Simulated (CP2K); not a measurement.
# C2H10BNSi (SMILES CBC(N)[SiH3]) at GFN1-xTB, part 2 of 2

CP2K 2026.2.

## Step 3: The distorted shape, same level

File gas.inp:

```
&GLOBAL
 PROJECT gas
 RUN_TYPE ENERGY
 PRINT_LEVEL MEDIUM
&END GLOBAL
&FORCE_EVAL
 METHOD QUICKSTEP
 &DFT
  ! Quickstep
  &QS
   METHOD XTB
   EPS_DEFAULT 1.0E-10
   &XTB
    GFN_TYPE 1
    CHECK_ATOMIC_CHARGES F
   &END XTB
  &END QS
  &POISSON
   PERIODIC NONE
   POISSON_SOLVER ANALYTIC
  &END POISSON
  ! SCF settings
  &SCF
   SCF_GUESS ATOMIC
   EPS_SCF 1.0E-07
   MAX_SCF 80
   ADDED_MOS 8
   &DIAGONALIZATION
    ALGORITHM STANDARD
   &END DIAGONALIZATION
   &MIXING
    METHOD BROYDEN_MIXING
    ALPHA 0.3
    NBUFFER 8
   &END MIXING
   &SMEAR ON
    METHOD FERMI_DIRAC
    ELECTRONIC_TEMPERATURE [K] 300
   &END SMEAR
  &END SCF
  &PRINT
   &MOMENTS
    PERIODIC F
    REFERENCE COM
    MAX_MOMENT 1
   &END MOMENTS
   &MO ON
    ENERGIES T
    OCCUPATION_NUMBERS T
    NDIGITS 6
    &EACH
     QS_SCF 0
    &END EACH
    ADD_LAST NUMERIC
   &END MO
   &HIRSHFELD OFF
   &END HIRSHFELD
  &END PRINT
 &END DFT
 ! structure
 &SUBSYS
  ! box in angstrom
  &CELL
   ABC 15.3 14.1 14
   PERIODIC NONE
  &END CELL
  &COORD
   C     -1.356913     0.790413     0.829449
   B      0.013587     1.077613     0.152749
   C      0.744887    -0.105587    -0.616551
   N      1.210587    -1.153087     0.337849
   Si     2.327687     0.559413    -1.442851
   H     -1.790013     1.804813     1.233149
   H     -1.289213     0.093613     1.639449
   H     -2.074813     0.476313     0.043949
   H      0.474987     2.189913     0.217449
   H      0.113787    -0.513787    -1.370551
   H      1.623287    -1.919487    -0.163051
   H     -0.284800    -1.864300     0.937700
   H      3.178587     1.143313    -0.417851
   H      2.982287    -0.506287    -2.128851
   H      1.955087     1.610613    -2.372051
  &END COORD
  &TOPOLOGY
   &CENTER_COORDINATES
   &END CENTER_COORDINATES
  &END TOPOLOGY
 &END SUBSYS
&END FORCE_EVAL
```

Started as:

```sh
$ OMP_NUM_THREADS=1 cp2k.psmp gas.inp > gas.out
```

Standard output:

```text
CP2K| version string:                                       CP2K version 2026.2
 CP2K| Input file name                                                   gas.inp

 GLOBAL| Basis set file name                                           BASIS_SET
 GLOBAL| Potential file name                                           POTENTIAL
 GLOBAL| Coordinate file name                                      __STD_INPUT__
 GLOBAL| Method name                                                        CP2K
 GLOBAL| Project name                                                        gas
 GLOBAL| Run type                                                         ENERGY
 GLOBAL| FFT library                                                       FFTW3
 GLOBAL| Diagonalization library                                       ScaLAPACK
 GLOBAL| Global print level                                               MEDIUM
 GLOBAL| Total number of message passing processes                             1
 GLOBAL| Number of threads for this process                                    1
 GLOBAL| CPU model name                          AMD EPYC 7R43 64-Core Processor

 CELL| Volume [angstrom^3]:                                          3020.220000
 CELL| Vector a [angstrom]:      15.300     0.000     0.000   |a| =    15.300000
 CELL| Vector b [angstrom]:       0.000    14.100     0.000   |b| =    14.100000
 CELL| Vector c [angstrom]:       0.000     0.000    14.000   |c| =    14.000000
 CELL| Angle (b,c), alpha [degree]:                                    90.000000
 CELL| Angle (a,c), beta  [degree]:                                    90.000000
 CELL| Angle (a,b), gamma [degree]:                                    90.000000
 CELL| Numerically orthorhombic:                                             YES
 CELL| Periodicity                                                          NONE

 GENERATE|  Preliminary Number of Bonds generated:                             0
 GENERATE|  Achieved consistency in connectivity generation.

 xTB| Parameter file                                             xTB1_parameters
 xTB| Basis expansion STO-NG                                                   6
 xTB| Basis expansion STO-NG for Hydrogen                                      4
 xTB| Repulsive pair potential accuracy                               0.1000E-09
 xTB| Repulsive enhancement factor                                      0.000000
 xTB| Halogen interaction potential                                            T
 xTB| Halogen interaction potential cutoff radius                         20.000
 xTB| Nonbonded interactions                                                   F
 xTB| vdW potential type:                                              DFTD3(BJ)
 xTB| D3 Dispersion: Parameter                                         dftd3.dat
 xTB| Huckel constants ks kp kd                        1.850     2.250     2.000
 xTB| Huckel constants ksp k2sh                                  2.080     2.850
 xTB| Mataga-Nishimoto exponent                                            2.000
 xTB| Repulsion potential exponent                                         1.500
 xTB| Coordination number scaling kcn(s) kcn(p) kc     0.006    -0.003    -0.005
 xTB| Electronegativity scaling                                           -0.007
 xTB| Halogen potential scaling kxr kx2                          1.300     0.440
 xTB| SCC mixer:                                                       AUTO
 xTB| tblite accuracy:                                                 1.000E+00
 xTB| tblite SCC mixer damping:                                            0.400
 xTB| tblite SCC mixer iterations:                                           250
 xTB| tblite SCC mixer memory:                                               250
 xTB| tblite SCC mixer solver:                                         GVD
 xTB| tblite SCC mixer omega0:                                         1.000E-02
 xTB| tblite SCC mixer min weight:                                     1.000E+00
 xTB| tblite SCC mixer max weight:                                     1.000E+05
 xTB| tblite SCC mixer weight factor:                                  1.000E-02

 vdW POTENTIAL|                                                   Pair Potential
 vdW POTENTIAL|          DFT-D3 (Version 3.1)
 vdW POTENTIAL|          Potential Form: S. Grimme et al, JCP 132: 154104 (2010)
 vdW POTENTIAL|          BJ Damping: S. Grimme et al, JCC 32: 1456 (2011)
 vdW POTENTIAL|          Cutoff Radius [Bohr]:                             15.00
 vdW POTENTIAL|          s6 Scaling Factor:                               1.0000
 vdW POTENTIAL|          a1 Damping Factor:                               0.6300
 vdW POTENTIAL|          s8 Scaling Factor:                               2.4000
 vdW POTENTIAL|          a2 Damping Factor:                               5.0000
 vdW POTENTIAL|          Cutoff for CN calculation:                   0.1000E-05

 ATOMIC KIND INFORMATION

  1. Atomic kind: C                                     Number of atoms:       2

     Orbital Basis Set                                             Carbon_STO-6G

       Number of orbital shell sets:                                           2
       Number of orbital shells:                                               2
       Number of primitive Cartesian functions:                               12
       Number of Cartesian basis functions:                                    4
       Number of spherical basis functions:                                    4
       Norm type:                                                              2

[... 136 lines left out ...]
  Step     Update method      Time    Convergence         Total energy    Change
[... 59 lines left out ...]
    59 Broy./Diag. 0.30E+00    0.0     0.00000056       -15.9389592706  3.30E-08
    60 Broy./Diag. 0.30E+00    0.0     0.00000034       -15.9389592771 -6.46E-09
    61 Broy./Diag. 0.30E+00    0.0     0.00000007       -15.9389592830 -5.86E-09

  *** SCF run converged in    61 steps ***

  Core Hamiltonian energy:                                    -16.12553900416841
  Repulsive potential energy:                                   0.17245154512939
  Electronic energy:                                            0.01864229186013
  DFTB3 3rd order energy:                                       0.00112850187357
  Dispersion energy:                                           -0.00564261764615
  Correction for halogen bonding:                               0.00000000000000
  Electronic entropic energy:                                  -0.00000000000000
  Fermi energy:                                                -0.32842699276693

  Total energy:                                               -15.93895928295147
  Total energy (extrapolated to T->0):                        -15.93895928295147

 MULLIKEN POPULATION ANALYSIS

  # Atom   Element   Kind        Atomic population                    Net charge
       1     C          1                 4.174602                     -0.174602
       3     C          1                 4.059384                     -0.059384
       2     B          2                 2.747026                      0.252974
[... 11 lines of this table left out ...]
      15     H          5                 1.074230                     -0.074230
 # Total charge                          30.000000                      0.000000

 TB_DIPOLE| Dipole type                                             non-periodic
 TB_DIPOLE| Ref. Point [Bohr]      15.15227515      13.54425163      13.18219884
 TB_DIPOLE| Moment [a.u.]          -0.33019253      -0.07964427      -0.29185110
 TB_DIPOLE| Moment [Debye]         -0.83926561      -0.20243551      -0.74181142
 TB_DIPOLE| Derivative [a.u.]       0.00000000       0.00000000       0.00000000

 MO| EIGENVALUES AND OCCUPATION NUMBERS
 MO|
 MO|  Index      Eigenvalue [a.u.]        Eigenvalue [eV]             Occupation
 MO|      1              -0.729291             -19.845016               2.000000
 MO|      2              -0.643183             -17.501890               2.000000
 MO|      3              -0.627316             -17.070127               2.000000
[... 19 lines of this table left out ...]
 MO|     23              -0.088478              -2.407618               0.000000
 MO| Sum:                                                              30.000000
 MO| E(Fermi):           -0.328427 a.u.         -8.936953 eV
 MO| Band gap:            0.106880 a.u.          2.908347 eV

 ENERGY| Total FORCE_EVAL ( QS ) energy [hartree]            -15.938959282951465

 MEMORY| Estimated peak process memory [MiB]                                 201

 -------------------------------------------------------------------------------
 ----                             MULTIGRID INFO                            ----
 -------------------------------------------------------------------------------
 total grid count     :          4970              cutoff [a.u.]            1.00

 -------------------------------------------------------------------------------
 -                                                                             -
 -                                T I M I N G                                  -
 -                                                                             -
 -------------------------------------------------------------------------------
 SUBROUTINE                       CALLS  ASD         SELF TIME        TOTAL TIME
                                MAXIMUM       AVERAGE  MAXIMUM  AVERAGE  MAXIMUM
 CP2K                                 1  1.0    0.009    0.009    0.281    0.281
 qs_energies                          1  2.0    0.000    0.000    0.148    0.148
 scf_env_do_scf                       1  3.0    0.000    0.000    0.140    0.140
 scf_env_do_scf_inner_loop           61  4.0    0.003    0.003    0.140    0.140
 qs_init_subsys                       1  2.0    0.002    0.002    0.123    0.123
 qs_scf_new_mos                      61  5.0    0.001    0.001    0.111    0.111
 qs_dispersion_pairpot_init           1  3.0    0.111    0.111    0.111    0.111
 calculate_dm_sparse                 62  6.0    0.000    0.000    0.061    0.061
 cp_dbcsr_plus_fm_fm_t               62  7.0    0.001    0.001    0.060    0.060
 dbcsr_multiply_generic              62  8.0    0.002    0.002    0.046    0.046
 eigensolver                         62  6.0    0.004    0.004    0.032    0.032
 make_m2s                           124  9.0    0.001    0.001    0.025    0.025
 cp_fm_syevd                         62  7.0    0.000    0.000    0.024    0.024
 qs_ks_update_qs_env                 61  5.0    0.000    0.000    0.020    0.020
 dbcsr_complete_redistribute        187  8.3    0.010    0.010    0.019    0.019
 -------------------------------------------------------------------------------

 -------------------------------------------------------------------------------
```

Run time: 1.4 s. Hardware: 1 thread of AMD EPYC 7R43 (Zen 3), shared host; peak memory 0.19 GiB.

## Step 4: Summary of results

This closing draws on all 2 parts.

Level: GFN1-xTB.

```
                                                          quantity          value
                                         first shape: total energy   -16.04865 Eh
            first shape: dipole moment (from atomic charges alone)         1.53 D
                                          first shape: HOMO energy      -10.94 eV
                                          first shape: LUMO energy       -7.53 eV
                                        first shape: HOMO–LUMO gap        3.41 eV
                                    first shape: dispersion energy  -13.96 kJ/mol
                                     distorted shape: total energy   -15.93896 Eh
        distorted shape: dipole moment (from atomic charges alone)         1.14 D
                                      distorted shape: HOMO energy      -10.95 eV
                                      distorted shape: LUMO energy       -8.04 eV
                                    distorted shape: HOMO–LUMO gap        2.91 eV
                                distorted shape: dispersion energy  -14.81 kJ/mol
energy change with the N4–H12 bond stretched from 1.101 to 1.761 Å       2.985 eV
```

**Reading.** With the N4–H12 bond stretched from 1.101 to 1.761 Å the energy rises by 2.98 eV (69 kcal/mol). The first shape isn't relaxed at this level, so the change isn't measured from a minimum. The dipole (first shape) comes from point charges on the atoms alone, without atomic dipoles, so it is partial. The dipole (distorted shape) comes from point charges on the atoms alone, without atomic dipoles, so it is partial.
